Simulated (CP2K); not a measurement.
# MNDO run of C2H6OSi2 (SMILES O[SiH2]C#C[SiH3])

Aim: the vertical electron affinity of C2H6OSi2 at MNDO, from 2 runs. Input form: an ASE script.

The results are computed with CP2K 2026.2.

1 further run of the same task is left out (set aside as unsound or not needed).

**1. Starting point**

C2H6OSi2 has 11 atoms, charge 0, and is taken as a singlet. As SMILES, `O[SiH2]C#C[SiH3]`. The shape is that of a PBE0-D4/def2-TZVP optimisation. This is one conformer, not always the lowest.

Bond lengths: O1–Si2 1.641 Å, Si2–C3 1.830 Å, C3–C4 1.215 Å, C4–Si5 1.826 Å, O1–H6 0.958 Å, Si2–H7 1.485 Å, Si2–H8 1.477 Å, Si5–H9 1.483 Å, Si5–H10 1.483 Å, Si5–H11 1.483 Å. Some angles: O1–Si2–C3 111.3°, Si2–C3–C4 179.3°, C3–C4–Si5 179.7°, O1–Si2–H7 112.0°, O1–Si2–H8 106.2°, C3–Si2–H7 106.9°, C3–Si2–H8 109.7°, Si2–O1–H6 117.9°, C4–Si5–H9 109.2°, C4–Si5–H10 109.2°.

**2. Energy and forces at MNDO**

calc.py reads:

```python
import numpy as np
from ase import Atoms
from ase.calculators.cp2k import CP2K

atoms = Atoms(['O', 'Si', 'C', 'C', 'Si', 'H', 'H', 'H', 'H', 'H', 'H'],
              positions=[(-1.914600, -1.887500, 1.499100),
                         (-0.322800, -1.495300, 1.576600),
                         (0.129400, -0.290300, 0.275200),
                         (0.424700, 0.521200, -0.579500),
                         (0.872800, 1.733000, -1.869700),
                         (-2.554000, -1.174100, 1.512000),
                         (0.036500, -0.879300, 2.878900),
                         (0.421900, -2.754400, 1.369300),
                         (1.607100, 2.861100, -1.246900),
                         (1.730900, 1.073000, -2.883200),
                         (-0.366600, 2.235500, -2.511100)])
atoms.set_cell([14.3, 15.6, 15.8])
atoms.center()
template = """
&FORCE_EVAL
   METHOD Quickstep
   &DFT
      # Quickstep
      &QS
         METHOD MNDO
         EPS_DEFAULT 1.0E-10
         &SE
            &COULOMB
               CUTOFF [angstrom] 50
               RC_RANGE [angstrom] 0
            &END COULOMB
            &EXCHANGE
               CUTOFF [angstrom] 50
               RC_RANGE [angstrom] 0
            &END EXCHANGE
         &END SE
      &END QS
      # cluster boundary conditions
      &POISSON
         PERIODIC NONE
         POISSON_SOLVER ANALYTIC
      &END POISSON
      # SCF settings
      &SCF
         SCF_GUESS ATOMIC
         EPS_SCF 1.0E-06
         MAX_SCF 40
         &OT
            MINIMIZER CG
            PRECONDITIONER FULL_ALL
         &END OT
         &OUTER_SCF
            EPS_SCF 1.0E-06
            MAX_SCF 10
         &END OUTER_SCF
      &END SCF
      # extra output
      &PRINT
         &MOMENTS
            PERIODIC F
            REFERENCE COM
            MAX_MOMENT 1
         &END MOMENTS
         &MO_CUBES
            NLUMO 1
            NHOMO -1
            WRITE_CUBE F
         &END MO_CUBES
         &HIRSHFELD OFF
         &END HIRSHFELD
      &END PRINT
   &END DFT
   &SUBSYS
   &END SUBSYS
&END FORCE_EVAL
"""
cp2k = CP2K(command="cp2k.psmp -s", label="qs", inp=template, basis_set=None, basis_set_file=None, potential_file=None, pseudo_potential=None, xc=None, cutoff=None, max_scf=None, charge=None, uks=False,
            force_eval_method=None, print_level="LOW", poisson_solver=None, stress_tensor=False)
atoms.calc = cp2k
print("E / eV:", round(atoms.get_potential_energy(), 6))
forces = atoms.get_forces()
print(np.array2string(forces, precision=5, suppress_small=True))
print("largest force / (eV/A): %.4f" % np.linalg.norm(forces, axis=1).max())
```

Command:

```bash
$ OMP_NUM_THREADS=1 python calc.py
```

The program printed:

```text
E / eV: -838.409251
[[-1.25128  1.46529  0.07189]
 [ 2.79773  0.67173 -0.59655]
 [-0.58769 -0.84105  0.99152]
 [ 0.4259   1.00337 -1.11106]
 [-0.21304 -0.60144  0.62434]
 [ 0.67228 -1.23597 -0.04169]
 [-0.5815  -0.76207 -1.45731]
 [-0.84266  1.43077  0.30397]
 [-0.92559 -1.40385 -0.82592]
 [-1.0816   0.87648  1.25745]
 [ 1.58744 -0.60325  0.78337]]
largest force / (eV/A): 2.9384
```

qs.out:

```text
CP2K| version string:                                       CP2K version 2026.2
 CP2K| Input file name                                                    qs.inp

 GLOBAL| Basis set file name                                           BASIS_SET
 GLOBAL| Potential file name                                           POTENTIAL
 GLOBAL| Coordinate file name                                      __STD_INPUT__
 GLOBAL| Method name                                                        CP2K
 GLOBAL| Project name                                                         qs
 GLOBAL| Run type                                                   ENERGY_FORCE
 GLOBAL| FFT library                                                       FFTW3
 GLOBAL| Diagonalization library                                       ScaLAPACK
 GLOBAL| Global print level                                                  LOW
 GLOBAL| Total number of message passing processes                             1
 GLOBAL| Number of threads for this process                                    1
 GLOBAL| CPU model name                                                  UNKNOWN

 GENERATE|  Preliminary Number of Bonds generated:                             0
 GENERATE|  Achieved consistency in connectivity generation.

 *** WARNING in qs_kind_types.F:2264 :: Information provided in the input ***
[... 5 lines left out ...]
 *** WARNING in qs_kind_types.F:2264 :: Information provided in the input ***
[... 69 lines left out ...]
  Step     Update method      Time    Convergence         Total energy    Change
[... 17 lines left out ...]
  Heat of formation [kcal/mol]:                               -47.49520691774613
[... 12 lines left out ...]
  Step     Update method      Time    Convergence         Total energy    Change
[... 14 lines left out ...]
  Total energy [eV]:                                         -838.40925126489424
[... 4 lines left out ...]
  outer SCF iter =    2 RMS gradient =   0.25E-06 energy =        -30.8109743953
[... 2 lines left out ...]
 SE_DIPOLE| Dipole type                                             non-periodic
[... 1 line left out ...]
 SE_DIPOLE| Moment [Debye]          0.14373507      -1.28390586      -0.09696609
[... 2 lines left out ...]
 *** WARNING in qs_scf_post_se.F:140 :: Printing of MO cube files not ***
[... 28 lines left out ...]
 -------------------------------------------------------------------------------
```

Wall time 2 s (1 thread of Arm Neoverse N1, shared host); peak memory 0.14 GiB.

**3. The doublet anion, same level**

cp2k_ase.py reads:

```python
import numpy as np
from ase import Atoms
from ase.calculators.cp2k import CP2K

atoms = Atoms(['O', 'Si', 'C', 'C', 'Si', 'H', 'H', 'H', 'H', 'H', 'H'],
              positions=[(-1.914600, -1.887500, 1.499100),
                         (-0.322800, -1.495300, 1.576600),
                         (0.129400, -0.290300, 0.275200),
                         (0.424700, 0.521200, -0.579500),
                         (0.872800, 1.733000, -1.869700),
                         (-2.554000, -1.174100, 1.512000),
                         (0.036500, -0.879300, 2.878900),
                         (0.421900, -2.754400, 1.369300),
                         (1.607100, 2.861100, -1.246900),
                         (1.730900, 1.073000, -2.883200),
                         (-0.366600, 2.235500, -2.511100)])
atoms.set_cell([14.3, 15.6, 15.8])
atoms.center()
cp2k_input = """
&FORCE_EVAL
   METHOD Quickstep
   &DFT
      CHARGE -1
      MULTIPLICITY 2
      UKS T
      &QS
         METHOD MNDO
         EPS_DEFAULT 1.0E-10
         &SE
            &COULOMB
               CUTOFF [angstrom] 50
               RC_RANGE [angstrom] 0
            &END COULOMB
            &EXCHANGE
               CUTOFF [angstrom] 50
               RC_RANGE [angstrom] 0
            &END EXCHANGE
         &END SE
      &END QS
      &POISSON
         PERIODIC NONE
         POISSON_SOLVER ANALYTIC
      &END POISSON
      &SCF
         SCF_GUESS ATOMIC
         EPS_SCF 1.0E-06
         MAX_SCF 150
         &DIAGONALIZATION
            ALGORITHM STANDARD
         &END DIAGONALIZATION
         &MIXING
            METHOD DIRECT_P_MIXING
            ALPHA 0.4
         &END MIXING
      &END SCF
      &PRINT
         &MOMENTS
            PERIODIC F
            REFERENCE COM
            MAX_MOMENT 1
         &END MOMENTS
         &MO ON
            ENERGIES T
            OCCUPATION_NUMBERS T
            NDIGITS 6
            &EACH
               QS_SCF 0
            &END EACH
            ADD_LAST NUMERIC
         &END MO
         &HIRSHFELD OFF
         &END HIRSHFELD
      &END PRINT
   &END DFT
   &SUBSYS
   &END SUBSYS
&END FORCE_EVAL
"""
calc = CP2K(command="cp2k.psmp -s", label="qs", inp=cp2k_input, basis_set=None, basis_set_file=None, potential_file=None, pseudo_potential=None, xc=None, cutoff=None, max_scf=None, charge=None, uks=False,
            force_eval_method=None, print_level="LOW", poisson_solver=None, stress_tensor=False)
atoms.calc = calc
e = atoms.get_potential_energy()
f = atoms.get_forces()
print(f"energy = {e:.6f} eV")
print("forces (eV/angstrom):")
for s, v in zip(atoms.get_chemical_symbols(), f):
    print(f"{s:2s} {v[0]:10.5f} {v[1]:10.5f} {v[2]:10.5f}")
```

Command:

```bash
$ OMP_NUM_THREADS=1 python cp2k_ase.py
```

The program printed:

```text
energy = -837.476367 eV
forces (eV/angstrom):
O    -2.04683    0.90196    0.41780
Si    3.69701    2.98971   -2.98508
C    -1.86934   -4.36713    4.69374
C     1.65637    4.59854   -4.81972
Si   -1.16824   -2.72955    3.02239
H     0.89669   -1.12941   -0.15374
H    -0.54010   -0.98024   -0.86946
H    -0.74899    0.92817    0.62244
H    -0.60557   -0.94232   -0.99847
H    -0.72814    1.03628    0.69242
H     1.45715   -0.30600    0.37769
```

qs.out:

```text
CP2K| version string:                                       CP2K version 2026.2
 CP2K| Input file name                                                    qs.inp

 GLOBAL| Basis set file name                                           BASIS_SET
 GLOBAL| Potential file name                                           POTENTIAL
 GLOBAL| Coordinate file name                                      __STD_INPUT__
 GLOBAL| Method name                                                        CP2K
 GLOBAL| Project name                                                         qs
 GLOBAL| Run type                                                   ENERGY_FORCE
 GLOBAL| FFT library                                                       FFTW3
 GLOBAL| Diagonalization library                                       ScaLAPACK
 GLOBAL| Global print level                                                  LOW
 GLOBAL| Total number of message passing processes                             1
 GLOBAL| Number of threads for this process                                    1
 GLOBAL| CPU model name                                                  UNKNOWN

 GENERATE|  Preliminary Number of Bonds generated:                             0
 GENERATE|  Achieved consistency in connectivity generation.

[... 3 lines left out ...]
 *** WARNING in qs_kind_types.F:2264 :: Information provided in the input ***
[... 5 lines left out ...]
 *** WARNING in qs_kind_types.F:2264 :: Information provided in the input ***
[... 120 lines left out ...]
  *** SCF run converged in    55 steps ***
[... 9 lines left out ...]
  Heat of formation [kcal/mol]:                               -26.05463693149473
[... 24 lines left out ...]
 SE_DIPOLE| Moment [a.u.]           0.78473622       0.11287163      -0.58391689
[... 1 line left out ...]
 SE_DIPOLE| Derivative [a.u.]       0.00000000       0.00000000       0.00000000
[... 27 lines left out ...]
 -------------------------------------------------------------------------------
```

Run time: 1.5 s. Hardware: 1 thread of Arm Neoverse N1, shared host; peak memory 0.14 GiB.

**4. Summary of results**

Level: MNDO.

```
                                         quantity           value
                   singlet C2H6OSi2: total energy    -30.81097 Eh
                  singlet C2H6OSi2: dipole moment          1.30 D
              singlet C2H6OSi2: heat of formation  -47.6 kcal/mol
                      doublet anion: total energy    -30.77669 Eh
doublet anion: HOMO energy (highest over α and β)         0.48 eV
                 doublet anion: heat of formation  -26.1 kcal/mol
vertical electron affinity (to the doublet anion)       -0.933 eV
```

What this shows: The anion lies 0.93 eV (21.5 kcal/mol) above the neutral: the electron isn't bound at this level. 
